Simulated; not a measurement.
# YAgS2: ab initio molecular dynamics

Program: an electronic-structure code. Level of theory: DFT PBEsol, scalar-relativistic, plane waves, PAW. These are calculated values, not measurements.

## 1. The system as given

The structure is trigonal, space group R3m (No. 160). Conventional cell: a = 3.969 Å, b = 3.969 Å, c = 20.818 Å, α = 90.00°, β = 90.00°, γ = 120.00°. Around Y (site symmetry 3m) lie 6 S at 2.68 to 2.82 Å. Ag (site symmetry 3m) has 4 S at 2.44 to 2.72 Å as nearest neighbours. S (site symmetry 3m) is surrounded by 1 Ag at 2.44 Å and 3 Y at 2.68 Å. S (site symmetry 3m) is surrounded by 3 Ag at 2.72 Å and 3 Y at 2.82 Å.

Coordinates:

```
CELL_PARAMETERS angstrom
-7.93786 0.00000 0.00000
-3.96893 -6.87439 0.00000
-3.96893 -2.29146 6.93945
ATOMIC_POSITIONS crystal
Y 0.50038 0.50038 0.99885
Y 0.00038 0.50038 0.99885
Y 0.50038 0.00038 0.99885
Y 0.00038 0.00038 0.99885
Ag 0.35137 0.35137 0.44589
Ag 0.85137 0.35137 0.44589
Ag 0.35137 0.85137 0.44589
Ag 0.85137 0.85137 0.44589
S 0.23419 0.23419 0.79744
S 0.73419 0.23419 0.79744
S 0.23419 0.73419 0.79744
S 0.73419 0.73419 0.79744
S 0.75506 0.75506 0.23482
S 0.25506 0.75506 0.23482
S 0.75506 0.25506 0.23482
S 0.25506 0.25506 0.23482
```

It goes back to a database entry, which need not be the stable form.

No relaxation comes first: the listed cell is the starting point.

## 2. Reference: the perfect supercell

input.yaml reads:

```yaml
crystal:
  lattice:
    - [-7.9378647091, 0.0, 0.0]
    - [-3.9689323546, -6.8743924899, 0.0]
    - [-3.9689323546, -2.2914641633, 6.9394505654]
  atoms:
    - { symbol: "Y", position: [0.50038215, 0.50038215, 0.99885355] }
    - { symbol: "Y", position: [0.00038215, 0.50038215, 0.99885355] }
    - { symbol: "Y", position: [0.50038215, 0.00038215, 0.99885355] }
    - { symbol: "Y", position: [0.00038215, 0.00038215, 0.99885355] }
    - { symbol: Ag, position: [0.35137119, 0.35137119, 0.44588643] }
    - { symbol: Ag, position: [0.85137119, 0.35137119, 0.44588643] }
    - { symbol: Ag, position: [0.35137119, 0.85137119, 0.44588643] }
    - { symbol: Ag, position: [0.85137119, 0.85137119, 0.44588643] }
    - { symbol: S, position: [0.23418785, 0.23418785, 0.79743645] }
    - { symbol: S, position: [0.73418785, 0.23418785, 0.79743645] }
    - { symbol: S, position: [0.23418785, 0.73418785, 0.79743645] }
    - { symbol: S, position: [0.73418785, 0.73418785, 0.79743645] }
    - { symbol: S, position: [0.75505981, 0.75505981, 0.23482057] }
    - { symbol: S, position: [0.25505981, 0.75505981, 0.23482057] }
    - { symbol: S, position: [0.75505981, 0.25505981, 0.23482057] }
    - { symbol: S, position: [0.25505981, 0.25505981, 0.23482057] }
  symmetry: { detect: false }
basis:
  ecutwfc: 420
kpoints:
  mp_grid: { grid: [2, 2, 2], shift: [0.5, 0.5, 0.5] }
hamiltonian:
  xc: pbesol
scf:
  occupations: { method: gaussian, width: 0.1 }
output:
  forces: true
  stress: true
  eigenvalues: true
```

Started as:

```sh
$ dft run input.yaml --threads 4 --pin off --max-ram 5120MiB --backend cpu --events-out ev --progress --plain --runs-dir out
```

What time and memory should one allow on 4 threads of Intel Xeon Platinum 8488C (Sapphire Rapids), shared host?

About 4.6 s, with a peak of 1 GiB.
